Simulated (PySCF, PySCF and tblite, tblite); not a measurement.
# C₅H₉AsO: a scan of pyramidal angle, part 2 of 3

PySCF and tblite. Atoms count from 0.

## Step 9: Shieldings, coordinate held at 43.4: PBE0/pcSseg-1 in chloroform

Job settings and geometry (Å):

```
{"job": {"kind": "nmr", "xc": "PBE0", "basis": "pcSseg-1", "solvent": "chloroform", "every": 1, "pop": false}, "charge": 0, "multiplicity": 1}
C     -0.319804    -0.520676     1.617985
C      0.045385    -0.428289     0.338806
C      1.361865    -0.887593    -0.171745
As     2.379124     0.657724    -0.923533
C     -0.786119     0.249497    -0.687694
C     -2.255447     0.424074    -0.409553
O     -0.281845     0.643500    -1.718207
H     -1.250482    -0.129419     1.990161
H      0.325243    -0.983417     2.347441
H      1.926574    -1.407573     0.604361
H      1.222802    -1.557084    -1.024602
H      1.789025     1.889339    -0.309469
H      3.703444     0.649873    -0.182645
H     -2.693367    -0.507934    -0.061098
H     -2.391572     1.179551     0.362130
H     -2.756557     0.756757    -1.315182
```

Standard output:

```text
coarse grid: 60664 points
cycle   1  E = -2506.0251414261  dE =  3.252e-02  |g| = 1.008e+00  |ddm| = 3.741e+00
cycle   2  E = -2505.7347722647  dE =  2.904e-01  |g| = 1.523e+00  |ddm| = 2.210e+00
cycle   3  E = -2506.1340368311  dE = -3.993e-01  |g| = 3.421e-01  |ddm| = 1.842e+00
cycle   4  E = -2506.1543210597  dE = -2.028e-02  |g| = 7.159e-02  |ddm| = 2.925e-01
cycle   5  E = -2506.1551386513  dE = -8.176e-04  |g| = 1.714e-02  |ddm| = 8.020e-02
cycle   6  E = -2506.1552085407  dE = -6.989e-05  |g| = 5.817e-03  |ddm| = 2.438e-02
cycle   7  E = -2506.1552163319  dE = -7.791e-06  |g| = 1.663e-03  |ddm| = 6.249e-03
final grid: 128672 points
cycle   8  E = -2506.1552379793  dE =  1.084e-06  |g| = 2.832e-03  |ddm| = 4.698e-03
cycle   9  E = -2506.1552339874  dE =  3.992e-06  |g| = 5.139e-03  |ddm| = 6.306e-03
cycle  10  E = -2506.1552397837  dE = -5.796e-06  |g| = 3.597e-04  |ddm| = 4.079e-03
cycle  11  E = -2506.1552398075  dE = -2.379e-08  |g| = 5.882e-05  |ddm| = 3.048e-04
cycle  12  E = -2506.1552398083  dE = -7.831e-10  |g| = 1.806e-05  |ddm| = 8.471e-05
converged SCF energy = -2506.1552398083

GIAO shielding tensors (ppm)
atom      isotropic    diamagn.    paramagn.     s11        s22        s33       span
  0 C       55.581     254.425    -198.844    -54.889     63.108    158.524    213.413
  1 C       28.708     265.187    -236.478    -79.562     26.699    138.988    218.549
  2 C      162.094     245.567     -83.473    143.835    163.218    179.231     35.396
  3 As    1556.912    2873.196   -1316.285   1376.769   1447.727   1846.239    469.470
  4 C      -23.512     248.796    -272.308   -106.362    -63.653     99.480    205.842
  5 C      158.044     252.409     -94.365    138.445    145.065    190.621     52.176
  6 O     -300.008     404.007    -704.015   -858.933   -365.910    324.819   1183.751
  7 H       25.412      32.260      -6.848     22.587     24.732     28.917      6.330
  8 H       25.231      31.134      -5.903     21.798     24.198     29.697      7.900
  9 H       28.788      30.542      -1.755     23.965     27.211     35.187     11.222
 10 H       29.134      29.526      -0.393     24.525     27.716     35.160     10.635
 11 H       28.438      29.283      -0.845     21.471     26.071     37.772     16.301
 12 H       27.488      28.814      -1.326     20.398     23.092     38.973     18.575
 13 H       29.085      29.932      -0.848     25.432     28.996     32.827      7.395
 14 H       28.828      29.935      -1.107     25.367     28.293     32.824      7.457
 15 H       29.563      28.490       1.073     25.910     28.251     34.528      8.618
```

It took 23 s on 1 thread of AMD EPYC 7B13, shared host; peak memory 1 GiB.

In short: HOMO -6.29 eV, LUMO -1.66 eV; dipole 5.08 D.

## Step 10: Shieldings, coordinate held at -53.4: PBE0/pcSseg-1 in chloroform

Job settings and geometry (Å):

```
{"job": {"kind": "nmr", "xc": "PBE0", "basis": "pcSseg-1", "solvent": "chloroform", "every": 1, "pop": false}, "charge": 0, "multiplicity": 1}
C     -0.478173    -0.770493     1.624076
C      0.002882    -0.329732     0.461897
C      1.405899    -0.563613     0.022659
As     2.341448     1.150115    -0.456301
C     -0.806883     0.511980    -0.454538
C     -2.306284     0.392638    -0.384928
O     -0.270471     1.276885    -1.228168
H     -1.479993    -0.563534     1.957467
H      0.136585    -1.341886     2.300725
H      1.965240    -1.059767     0.818195
H      1.414943    -1.205623    -0.861899
H      2.378288     0.907388    -1.930207
H      3.710465     0.494244    -0.356579
H     -2.612192    -0.649591    -0.351541
H     -2.660917     0.887198     0.517731
H     -2.748599     0.887844    -1.245910
```

Standard output:

```text
coarse grid: 60664 points
cycle   1  E = -2506.0326512192  dE =  1.635e-02  |g| = 1.008e+00  |ddm| = 3.737e+00
cycle   2  E = -2505.7461761952  dE =  2.865e-01  |g| = 1.516e+00  |ddm| = 2.068e+00
cycle   3  E = -2506.1403463222  dE = -3.942e-01  |g| = 3.433e-01  |ddm| = 1.719e+00
cycle   4  E = -2506.1607633263  dE = -2.042e-02  |g| = 7.245e-02  |ddm| = 2.927e-01
cycle   5  E = -2506.1616119937  dE = -8.487e-04  |g| = 1.680e-02  |ddm| = 8.448e-02
cycle   6  E = -2506.1616802398  dE = -6.825e-05  |g| = 5.327e-03  |ddm| = 2.379e-02
cycle   7  E = -2506.1616868282  dE = -6.588e-06  |g| = 1.291e-03  |ddm| = 5.548e-03
final grid: 128672 points
cycle   8  E = -2506.1616462514  dE =  5.292e-07  |g| = 2.166e-03  |ddm| = 4.379e-03
cycle   9  E = -2506.1616439617  dE =  2.290e-06  |g| = 4.017e-03  |ddm| = 4.964e-03
cycle  10  E = -2506.1616472427  dE = -3.281e-06  |g| = 3.187e-04  |ddm| = 3.193e-03
cycle  11  E = -2506.1616472617  dE = -1.906e-08  |g| = 4.915e-05  |ddm| = 2.778e-04
cycle  12  E = -2506.1616472623  dE = -5.125e-10  |g| = 1.852e-05  |ddm| = 6.952e-05
converged SCF energy = -2506.1616472623

GIAO shielding tensors (ppm)
atom      isotropic    diamagn.    paramagn.     s11        s22        s33       span
  0 C       54.288     253.697    -199.409    -58.113     63.821    157.157    215.270
  1 C       30.535     265.174    -234.639    -77.918     24.044    145.479    223.397
  2 C      163.926     245.603     -81.677    143.533    161.873    186.371     42.838
  3 As    1695.004    2873.255   -1178.251   1534.475   1615.162   1935.375    400.900
  4 C      -25.673     247.996    -273.668   -104.591    -68.877     96.450    201.041
  5 C      157.058     252.692     -95.634    137.397    143.559    190.218     52.821
  6 O     -291.824     404.428    -696.252   -845.391   -358.559    328.478   1173.869
  7 H       25.439      31.908      -6.468     22.486     24.822     29.010      6.523
  8 H       25.353      30.997      -5.644     21.950     24.506     29.604      7.653
  9 H       29.494      31.239      -1.745     23.293     29.317     35.871     12.578
 10 H       28.466      29.996      -1.530     22.494     28.206     34.698     12.203
 11 H       27.971      29.441      -1.470     21.358     23.983     38.572     17.214
 12 H       28.341      28.515      -0.174     20.532     24.203     40.287     19.754
 13 H       29.141      30.278      -1.138     25.661     29.109     32.652      6.991
 14 H       28.786      29.381      -0.596     25.270     28.266     32.822      7.551
 15 H       29.608      28.649       0.959     25.985     28.305     34.534      8.549
```

Wall time 22 s (1 thread of AMD EPYC 7B13, shared host); peak memory 0.97 GiB.

In short: HOMO -6.93 eV, LUMO -1.58 eV; dipole 4.42 D.

## Step 11: Shieldings, coordinate held at -27.7: PBE0/pcSseg-1 in chloroform

Job settings and geometry (Å):

```
{"job": {"kind": "nmr", "xc": "PBE0", "basis": "pcSseg-1", "solvent": "chloroform", "every": 1, "pop": false}, "charge": 0, "multiplicity": 1}
C     -0.458396    -0.740988     1.626694
C     -0.003755    -0.433974     0.412647
C      1.365430    -0.783474    -0.044862
As     2.358640     0.906691    -0.453174
C     -0.797222     0.351783    -0.564412
C     -2.285647     0.445807    -0.364962
O     -0.242308     0.906735    -1.488611
H     -1.440985    -0.465507     1.967209
H      0.157066    -1.272985     2.334034
H      1.928117    -1.274031     0.752649
H      1.311646    -1.462290    -0.904245
H      2.207149     1.584182    -1.774763
H      3.833759     0.798096    -0.140092
H     -2.713321    -0.528452    -0.144295
H     -2.487825     1.112857     0.470984
H     -2.743884     0.862668    -1.258381
```

Standard output:

```text
coarse grid: 60664 points
cycle   1  E = -2506.0025088265  dE =  5.431e-02  |g| = 1.003e+00  |ddm| = 3.788e+00
cycle   2  E = -2505.7202980748  dE =  2.822e-01  |g| = 1.506e+00  |ddm| = 2.155e+00
cycle   3  E = -2506.1100220765  dE = -3.897e-01  |g| = 3.400e-01  |ddm| = 1.801e+00
cycle   4  E = -2506.1301678946  dE = -2.015e-02  |g| = 6.964e-02  |ddm| = 2.934e-01
cycle   5  E = -2506.1309395889  dE = -7.717e-04  |g| = 1.711e-02  |ddm| = 7.805e-02
cycle   6  E = -2506.1310093242  dE = -6.974e-05  |g| = 5.239e-03  |ddm| = 2.394e-02
cycle   7  E = -2506.1310157711  dE = -6.447e-06  |g| = 1.224e-03  |ddm| = 5.686e-03
final grid: 128672 points
cycle   8  E = -2506.1310050275  dE =  4.212e-07  |g| = 2.035e-03  |ddm| = 4.114e-03
cycle   9  E = -2506.1310030613  dE =  1.966e-06  |g| = 3.798e-03  |ddm| = 4.685e-03
cycle  10  E = -2506.1310058713  dE = -2.810e-06  |g| = 3.177e-04  |ddm| = 3.095e-03
cycle  11  E = -2506.1310058914  dE = -2.013e-08  |g| = 4.194e-05  |ddm| = 2.751e-04
cycle  12  E = -2506.1310058917  dE = -3.088e-10  |g| = 1.671e-05  |ddm| = 5.619e-05
converged SCF energy = -2506.1310058917

GIAO shielding tensors (ppm)
atom      isotropic    diamagn.    paramagn.     s11        s22        s33       span
  0 C       51.772     254.035    -202.263    -60.776     57.968    158.125    218.901
  1 C       30.660     265.805    -235.145    -78.135     27.829    142.286    220.422
  2 C      159.050     245.553     -86.503    137.420    161.234    178.498     41.078
  3 As    1608.627    2878.241   -1269.613   1411.678   1524.305   1889.899    478.221
  4 C      -22.862     248.366    -271.228   -104.857    -61.767     98.038    202.895
  5 C      158.224     252.659     -94.435    139.109    144.885    190.678     51.569
  6 O     -296.173     405.542    -701.715   -849.120   -362.055    322.656   1171.776
  7 H       25.238      31.930      -6.691     22.501     24.522     28.693      6.192
  8 H       25.189      30.878      -5.689     21.695     24.207     29.667      7.972
  9 H       29.552      30.573      -1.021     23.782     28.398     36.476     12.695
 10 H       27.911      28.782      -0.871     22.091     27.099     34.542     12.451
 11 H       26.155      29.537      -3.382     18.012     22.884     37.569     19.557
 12 H       26.701      28.981      -2.281     19.393     21.813     38.896     19.503
 13 H       29.067      30.138      -1.072     25.362     29.122     32.716      7.355
 14 H       28.865      29.679      -0.814     25.474     28.199     32.921      7.447
 15 H       29.583      28.629       0.954     25.860     28.280     34.608      8.748
```

Run time: 22 s. Hardware: 1 thread of AMD EPYC 7B13, shared host; peak memory 0.93 GiB.

In short: HOMO -5.68 eV, LUMO -1.67 eV; dipole 4.33 D.

## Step 12: Shieldings, coordinate held at 26.8: PBE0/pcSseg-1 in chloroform

Job settings and geometry (Å):

```
{"job": {"kind": "nmr", "xc": "PBE0", "basis": "pcSseg-1", "solvent": "chloroform", "every": 1, "pop": false}, "charge": 0, "multiplicity": 1}
C     -0.340239    -0.663126     1.650224
C      0.027154    -0.450511     0.384181
C      1.309727    -0.928058    -0.182765
As     2.633172     0.497469    -0.643109
C     -0.758769     0.416910    -0.527343
C     -2.252289     0.449303    -0.332598
O     -0.211261     1.067935    -1.390964
H     -1.225829    -0.228088     2.080015
H      0.264242    -1.265381     2.309120
H      1.841012    -1.580364     0.512536
H      1.164580    -1.445257    -1.134759
H      2.473187     1.283882    -1.907807
H      2.939378     1.464114     0.463045
H     -2.636204    -0.538363    -0.093032
H     -2.486682     1.121034     0.492260
H     -2.728985     0.833988    -1.230977
```

Standard output:

```text
coarse grid: 60664 points
cycle   1  E = -2505.9937722371  dE =  4.605e-02  |g| = 1.016e+00  |ddm| = 3.736e+00
cycle   2  E = -2505.7110043545  dE =  2.828e-01  |g| = 1.521e+00  |ddm| = 2.183e+00
cycle   3  E = -2506.1056173135  dE = -3.946e-01  |g| = 3.369e-01  |ddm| = 1.802e+00
cycle   4  E = -2506.1255446227  dE = -1.993e-02  |g| = 7.293e-02  |ddm| = 2.964e-01
cycle   5  E = -2506.1264146072  dE = -8.700e-04  |g| = 1.770e-02  |ddm| = 8.445e-02
cycle   6  E = -2506.1264894820  dE = -7.487e-05  |g| = 5.236e-03  |ddm| = 2.576e-02
cycle   7  E = -2506.1264958897  dE = -6.408e-06  |g| = 1.247e-03  |ddm| = 5.965e-03
final grid: 128672 points
cycle   8  E = -2506.1265410513  dE =  4.244e-07  |g| = 2.019e-03  |ddm| = 3.941e-03
cycle   9  E = -2506.1265391222  dE =  1.929e-06  |g| = 3.745e-03  |ddm| = 4.555e-03
cycle  10  E = -2506.1265418973  dE = -2.775e-06  |g| = 3.232e-04  |ddm| = 3.011e-03
cycle  11  E = -2506.1265419185  dE = -2.120e-08  |g| = 4.120e-05  |ddm| = 2.847e-04
cycle  12  E = -2506.1265419188  dE = -3.201e-10  |g| = 1.789e-05  |ddm| = 6.140e-05
converged SCF energy = -2506.1265419188

GIAO shielding tensors (ppm)
atom      isotropic    diamagn.    paramagn.     s11        s22        s33       span
  0 C       60.263     253.989    -193.725    -46.377     66.854    160.313    206.691
  1 C       28.827     265.640    -236.813    -77.918     16.556    147.844    225.762
  2 C      150.595     245.918     -95.323    138.363    146.863    166.559     28.195
  3 As    1527.181    2870.231   -1343.050   1316.520   1401.970   1863.053    546.533
  4 C      -25.523     247.830    -273.353   -106.030    -67.735     97.195    203.225
  5 C      156.240     253.307     -97.067    136.725    141.907    190.089     53.365
  6 O     -307.401     405.536    -712.937   -875.830   -371.963    325.591   1201.421
  7 H       25.760      32.234      -6.473     22.739     25.287     29.255      6.517
  8 H       25.582      31.184      -5.603     22.167     24.901     29.677      7.511
  9 H       28.727      30.174      -1.447     23.229     28.343     34.609     11.380
 10 H       28.691      29.272      -0.581     24.385     27.667     34.020      9.636
 11 H       25.975      27.950      -1.975     18.870     22.183     36.873     18.003
 12 H       26.696      27.727      -1.031     20.763     22.714     36.612     15.848
 13 H       29.167      30.531      -1.363     25.807     29.440     32.255      6.448
 14 H       28.818      29.846      -1.028     25.501     28.081     32.873      7.372
 15 H       29.627      29.017       0.609     26.138     28.160     34.582      8.444
```

Run time: 22 s. Hardware: 1 thread of AMD EPYC 7B13, shared host; peak memory 0.98 GiB.

In short: HOMO -5.48 eV, LUMO -1.52 eV; dipole 4.41 D.

## Step 13: Shieldings, coordinate held at 53.4: PBE0/pcSseg-1 in chloroform

Job settings and geometry (Å):

```
{"job": {"kind": "nmr", "xc": "PBE0", "basis": "pcSseg-1", "solvent": "chloroform", "every": 1, "pop": false}, "charge": 0, "multiplicity": 1}
C     -0.302805    -0.494829     1.594039
C      0.059078    -0.398996     0.314171
C      1.385920    -0.842246    -0.188758
As     2.341391     0.700331    -1.049296
C     -0.794408     0.250975    -0.711895
C     -2.260375     0.421296    -0.413359
O     -0.315040     0.631772    -1.759765
H     -1.240330    -0.121589     1.967533
H      0.353604    -0.940910     2.323544
H      1.981781    -1.277683     0.613726
H      1.250449    -1.594391    -0.972606
H      1.832293     1.713760    -0.065248
H      3.581366     0.564328    -0.182415
H     -2.692655    -0.512877    -0.063972
H     -2.389381     1.172955     0.363057
H     -2.772616     0.756436    -1.311598
```

Standard output:

```text
coarse grid: 60664 points
cycle   1  E = -2506.0318873188  dE =  2.032e-02  |g| = 1.009e+00  |ddm| = 3.731e+00
cycle   2  E = -2505.7419010686  dE =  2.900e-01  |g| = 1.522e+00  |ddm| = 2.179e+00
cycle   3  E = -2506.1403551617  dE = -3.985e-01  |g| = 3.430e-01  |ddm| = 1.816e+00
cycle   4  E = -2506.1606994926  dE = -2.034e-02  |g| = 7.314e-02  |ddm| = 2.967e-01
cycle   5  E = -2506.1615636154  dE = -8.641e-04  |g| = 1.730e-02  |ddm| = 8.368e-02
cycle   6  E = -2506.1616364517  dE = -7.284e-05  |g| = 5.645e-03  |ddm| = 2.437e-02
cycle   7  E = -2506.1616437950  dE = -7.343e-06  |g| = 1.531e-03  |ddm| = 6.021e-03
final grid: 128672 points
cycle   8  E = -2506.1616041982  dE =  8.598e-07  |g| = 2.612e-03  |ddm| = 4.683e-03
cycle   9  E = -2506.1616008207  dE =  3.377e-06  |g| = 4.771e-03  |ddm| = 5.891e-03
cycle  10  E = -2506.1616057061  dE = -4.885e-06  |g| = 3.499e-04  |ddm| = 3.807e-03
cycle  11  E = -2506.1616057287  dE = -2.258e-08  |g| = 5.723e-05  |ddm| = 3.033e-04
cycle  12  E = -2506.1616057294  dE = -7.158e-10  |g| = 1.899e-05  |ddm| = 8.322e-05
converged SCF energy = -2506.1616057294

GIAO shielding tensors (ppm)
atom      isotropic    diamagn.    paramagn.     s11        s22        s33       span
  0 C       55.825     254.525    -198.700    -54.204     64.029    157.651    211.855
  1 C       27.265     265.314    -238.049    -81.850     22.173    141.471    223.321
  2 C      162.982     245.313     -82.331    145.104    162.104    181.737     36.633
  3 As    1639.787    2874.569   -1234.782   1425.170   1540.299   1953.893    528.723
  4 C      -23.628     248.607    -272.235   -105.889    -63.898     98.903    204.792
  5 C      157.899     252.349     -94.450    138.348    144.722    190.627     52.279
  6 O     -297.219     403.856    -701.075   -852.042   -362.126    322.510   1174.553
  7 H       25.430      32.316      -6.886     22.632     24.755     28.902      6.271
  8 H       25.262      31.254      -5.992     21.871     24.201     29.714      7.843
  9 H       28.956      31.116      -2.161     23.533     27.856     35.478     11.944
 10 H       29.418      29.531      -0.113     24.945     27.778     35.530     10.585
 11 H       29.084      29.848      -0.764     22.269     26.799     38.183     15.913
 12 H       28.132      29.219      -1.087     20.656     24.066     39.675     19.019
 13 H       29.096      29.912      -0.816     25.474     28.930     32.883      7.409
 14 H       28.817      29.937      -1.120     25.294     28.379     32.778      7.484
 15 H       29.587      28.475       1.112     25.930     28.309     34.521      8.592
```

Wall time 23 s (1 thread of AMD EPYC 7B13, shared host); peak memory 0.97 GiB.

This run: HOMO -6.86 eV, LUMO -1.65 eV; dipole 4.71 D.

## Step 14: Couplings, coordinate held at -60.3: B3LYP/pcseg-1+pcJ-1

Job settings and geometry (Å):

```
{"job": {"kind": "j", "xc": "B3LYP", "basis": {"default": "pcseg-1", "H": "pcJ-1"}, "nuclei": ["H"], "every": 2, "pop": false}, "charge": 0, "multiplicity": 1}
C     -0.469979    -0.752326     1.661922
C      0.016311    -0.274862     0.517729
C      1.413561    -0.508693     0.058437
As     2.385264     1.214672    -0.462223
C     -0.787941     0.623627    -0.349087
C     -2.263621     0.344086    -0.459301
O     -0.272188     1.551260    -0.935492
H     -1.465727    -0.534186     2.008287
H      0.136049    -1.360398     2.313983
H      1.976944    -1.007718     0.849390
H      1.412460    -1.143736    -0.828270
H      2.235960     0.753259    -1.882744
H      3.560212     0.251408    -0.618452
H     -2.459694    -0.723709    -0.495575
H     -2.764395     0.757969     0.414692
H     -2.662666     0.833911    -1.343881
```

Standard output:

```text
coarse grid: 60664 points
cycle   1  E = -2506.6290712530  dE =  3.181e-02  |g| = 7.857e-01  |ddm| = 3.776e+00
cycle   2  E = -2506.1615612680  dE =  4.675e-01  |g| = 1.706e+00  |ddm| = 2.863e+00
cycle   3  E = -2506.7500638427  dE = -5.885e-01  |g| = 2.127e-01  |ddm| = 2.264e+00
cycle   4  E = -2506.7603598054  dE = -1.030e-02  |g| = 7.020e-02  |ddm| = 2.910e-01
cycle   5  E = -2506.7615447293  dE = -1.185e-03  |g| = 2.215e-02  |ddm| = 1.051e-01
cycle   6  E = -2506.7616777444  dE = -1.330e-04  |g| = 5.913e-03  |ddm| = 3.073e-02
cycle   7  E = -2506.7616854532  dE = -7.709e-06  |g| = 2.450e-03  |ddm| = 8.235e-03
final grid: 128672 points
cycle   8  E = -2506.7616562151  dE =  4.109e-06  |g| = 4.802e-03  |ddm| = 8.258e-03
cycle   9  E = -2506.7616384317  dE =  1.778e-05  |g| = 9.852e-03  |ddm| = 1.438e-02
cycle  10  E = -2506.7616618662  dE = -2.343e-05  |g| = 5.961e-04  |ddm| = 9.615e-03
cycle  11  E = -2506.7616619430  dE = -7.683e-08  |g| = 1.020e-04  |ddm| = 6.043e-04
cycle  12  E = -2506.7616619454  dE = -2.374e-09  |g| = 2.402e-05  |ddm| = 1.527e-04
cycle  13  E = -2506.7616619456  dE = -1.610e-10  |g| = 4.496e-06  |ddm| = 2.888e-05
converged SCF energy = -2506.7616619456

Indirect spin-spin couplings (Hz)
  i      j    bonds     total        FC       PSO       DSO        SD
  7 H    8 H    2     -0.956    -0.363     2.604    -3.197         -
  7 H    9 H    4     -0.294     0.128     0.944    -1.366         -
  7 H   10 H    4     -3.503    -3.075     1.045    -1.473         -
  7 H   11 H    5     -0.720    -0.072     0.653    -1.301         -
  7 H   12 H    5     -0.592     0.166     0.629    -1.387         -
  7 H   13 H    5      0.290    -0.151    -0.685     1.125         -
  7 H   14 H    5      0.941     0.196    -1.453     2.199         -
  8 H    9 H    4      0.276    -0.621    -1.191     2.088         -
  8 H   10 H    4     -3.327    -3.254     0.582    -0.654         -
  8 H   11 H    5     -0.700     0.043     0.563    -1.306         -
  8 H   13 H    5     -0.530    -0.301     0.530    -0.759         -
  8 H   14 H    5      0.437     0.731     0.688    -0.981         -
  8 H   15 H    5     -0.291     0.175     1.032    -1.498         -
  9 H   10 H    2    -12.793   -13.421     1.946    -1.318         -
  9 H   11 H    3      5.743     6.902     0.790    -1.949         -
  9 H   12 H    3      8.008     6.514    -0.333     1.826         -
  9 H   14 H    5     -0.440    -0.171     0.744    -1.012         -
  9 H   15 H    5      0.264     0.649     0.899    -1.284         -
 10 H   11 H    3     11.696     9.529    -0.850     3.018         -
 10 H   12 H    3      2.693     1.512    -0.228     1.408         -
 10 H   13 H    5      0.203    -0.027    -0.093     0.322         -
 10 H   14 H    5     -0.203     0.037     0.774    -1.013         -
 11 H   12 H    2    -25.423   -27.631    -0.086     2.294         -
 11 H   13 H    6      0.351     0.331     0.302    -0.282         -
 11 H   14 H    6     -0.275     0.059     0.589    -0.924         -
 12 H   13 H    6     -0.283     0.334     0.429    -1.046         -
 12 H   14 H    6     -1.346    -0.471     0.543    -1.417         -
 12 H   15 H    6     -0.946    -0.097     0.486    -1.334         -
 13 H   14 H    2    -18.464   -18.150     2.114    -2.428         -
 13 H   15 H    2    -10.768   -10.296     2.182    -2.654         -
 14 H   15 H    2    -17.749   -17.423     2.120    -2.446         -
```

Wall time 29 s (1 thread of AMD EPYC 7B13, shared host); peak memory 1 GiB.

This run: HOMO -6.97 eV, LUMO -1.75 eV; dipole 3.30 D.

(Continued in part 3 of 3.)
